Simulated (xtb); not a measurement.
# CH8NOSi+ (SMILES [NH3+]CO[SiH3]) at GFN2-xTB

We compute a structure relaxation of CH8NOSi+. 

The calculation is run with xtb 6.7.1.

5 further runs of the same task are left out: 5 set aside as unsound or not needed.

## (1) The structure to begin with

CH8NOSi+ has 12 atoms, charge +1, and is taken as a singlet. As SMILES, `[NH3+]CO[SiH3]`. Geometry: relaxed at GFN2-xTB. This is one conformer, not always the lowest. The run starts from this shape.

Bond lengths: N1–C2 1.518 Å, C2–O3 1.350 Å, O3–Si4 1.683 Å, N1–H5 1.030 Å, N1–H6 1.027 Å, N1–H7 1.031 Å, C2–H8 1.099 Å, C2–H9 1.099 Å, Si4–H10 1.459 Å, Si4–H11 1.459 Å, Si4–H12 1.448 Å. Some angles: N1–C2–O3 106.0°, C2–O3–Si4 129.7°, N1–C2–H8 107.6°, N1–C2–H9 107.6°, O3–C2–H8 112.9°, O3–C2–H9 112.9°, C2–N1–H5 108.4°, C2–N1–H6 112.6°, C2–N1–H7 108.4°, O3–Si4–H10 106.6°.

## (2) A structure relaxation at GFN2-xTB

The input, struc.xyz:

```xyz
12
start
N     -1.44123000     0.86588000     0.80992000
C     -0.48455000    -0.27062000     0.49789000
O      0.39668000     0.21919000    -0.39983000
Si     1.70031000    -0.53704000    -1.14932000
H     -1.88238000     1.17100000    -0.06986000
H     -2.16345000     0.59822000     1.48961000
H     -0.89534000     1.66160000     1.17176000
H     -1.07919000    -1.10556000     0.10121000
H     -0.00942000    -0.57354000     1.44167000
H      2.60074000    -0.96911000    -0.08552000
H      1.15779000    -1.67712000    -1.88089000
H      2.10005000     0.61709000    -1.92664000
```

Started as:

```bash
$ xtb --opt vtight -c 1 -P 1 -- struc.xyz | tee run.log
```

Output:

```text
* xtb version 6.7.1
[...]
          :  # basis functions                  30          :
[...]
          :  # electrons                        26          :
[...]
          :  Hamiltonian                  GFN2-xTB          :
[...]
          :  net charge                          1          :
          :  unpaired electrons                  0          :
[...]
   *** convergence criteria satisfied after 11 iterations ***
[...]
   *** GEOMETRY OPTIMIZATION CONVERGED AFTER 3 ITERATIONS ***
[...]
   *** convergence criteria satisfied after 3 iterations ***
[...]
         ::                     SUMMARY                     ::
         :::::::::::::::::::::::::::::::::::::::::::::::::::::
         :: total energy             -14.539932133882 Eh    ::
         :: gradient norm              0.000040165216 Eh/a0 ::
         :: HOMO-LUMO gap              6.228665265846 eV    ::
         ::.................................................::
         :: SCC energy               -14.676397176932 Eh    ::
         :: -> isotropic ES            0.139599518429 Eh    ::
         :: -> anisotropic ES         -0.003655421670 Eh    ::
         :: -> anisotropic XC          0.001071412243 Eh    ::
         :: -> dispersion             -0.004826603870 Eh    ::
         :: repulsion energy           0.136465043050 Eh    ::
         :: add. restraining           0.000000000000 Eh    ::
         :: total charge               1.000000000000 e     ::
         :::::::::::::::::::::::::::::::::::::::::::::::::::::
[...]
        13        2.0000           -0.5546431             -15.0926 (HOMO)
        14                         -0.3257438              -8.8639 (LUMO)
[...]
     #   Z          covCN         q      C6AA      α(0)
     1   7 N        3.480    -0.146    24.146     7.298
     2   6 C        3.650     0.129    18.778     6.225
     3   8 O        1.622    -0.395    20.767     6.151
     4  14 Si       3.576     0.520    97.989    19.035
     5   1 H        0.859     0.286     0.756     1.362
     6   1 H        0.859     0.276     0.790     1.392
     7   1 H        0.859     0.286     0.756     1.362
     8   1 H        0.923     0.088     1.903     2.157
     9   1 H        0.923     0.088     1.902     2.156
    10   1 H        0.919    -0.051     4.106     3.169
    11   1 H        0.919    -0.051     4.111     3.171
    12   1 H        0.922    -0.030     3.641     2.984
[...]
     #   Z sym  total        # sym  WBO       # sym  WBO       # sym  WBO
 ---------------------------------------------------------------------------
     1   7 N    3.667 --     6 H    0.911     7 H    0.904     5 H    0.904
                             2 C    0.898
     2   6 C    3.901 --     3 O    1.089     8 H    0.958     9 H    0.958
                             1 N    0.898
     3   8 O    2.170 --     2 C    1.089     4 Si   0.918
     4  14 Si   3.638 --     3 O    0.918    10 H    0.901    11 H    0.901
                            12 H    0.900
     5   1 H    0.918 --     1 N    0.904
     6   1 H    0.924 --     1 N    0.911
     7   1 H    0.918 --     1 N    0.904
     8   1 H    0.992 --     2 C    0.958
     9   1 H    0.992 --     2 C    0.958
    10   1 H    0.997 --     4 Si   0.901
[...]
molecular dipole:
                 x           y           z       tot (Debye)
 q only:       -1.636       0.788       0.994
   full:       -1.948       0.892       1.203       6.245
molecular quadrupole (traceless):
[...]
          | TOTAL ENERGY              -14.539932133882 Eh   |
          | GRADIENT NORM               0.000040165216 Eh/α |
          | HOMO-LUMO GAP               6.228665265846 eV   |
           -------------------------------------------------
[...]
```

Standard error:

```text
normal termination of xtb
```

It took 0.059 s on 1 thread of Intel Xeon at 2.70GHz, shared host.

Step by step:

```
step  energy from the first frame kept (eV)
   0                                 0.0000
   1                                 0.0000
   2                                 0.0000
```

After the run. Bond lengths: N1–C2 1.519 Å, C2–O3 1.350 Å, O3–Si4 1.683 Å, N1–H5 1.030 Å, N1–H6 1.027 Å, N1–H7 1.030 Å, C2–H8 1.099 Å, C2–H9 1.099 Å, Si4–H10 1.459 Å, Si4–H11 1.459 Å, Si4–H12 1.448 Å. Some angles: N1–C2–O3 106.0°, C2–O3–Si4 129.7°, N1–C2–H8 107.6°, N1–C2–H9 107.6°, O3–C2–H8 112.9°, O3–C2–H9 112.9°, C2–N1–H5 108.4°, C2–N1–H6 112.6°, C2–N1–H7 108.4°, O3–Si4–H10 106.7°.

## (3) Summary of results

At GFN2-xTB:

| quantity | value |
| --- | --- |
| total energy at the end | -14.53993 Eh |
| HOMO energy | -15.09 eV |
| LUMO energy | -8.86 eV |
| HOMO–LUMO gap | 6.23 eV |
| dispersion energy | -12.67 kJ/mol |
| mean polarisability (D4 model) | 56.5 bohr³ |

At the final geometry: Bond lengths: N1–C2 1.519 Å, C2–O3 1.350 Å, O3–Si4 1.683 Å, N1–H5 1.030 Å, N1–H6 1.027 Å, N1–H7 1.030 Å, C2–H8 1.099 Å, C2–H9 1.099 Å, Si4–H10 1.459 Å, Si4–H11 1.459 Å, Si4–H12 1.448 Å. Some angles: N1–C2–O3 106.0°, C2–O3–Si4 129.7°, N1–C2–H8 107.6°, N1–C2–H9 107.6°, O3–C2–H8 112.9°, O3–C2–H9 112.9°, C2–N1–H5 108.4°, C2–N1–H6 112.6°, C2–N1–H7 108.4°, O3–Si4–H10 106.7°. The optimisation took 3 steps and changed the energy by -0.000 eV. Mulliken charges run from -0.39 on O3 to +0.52 on Si4.
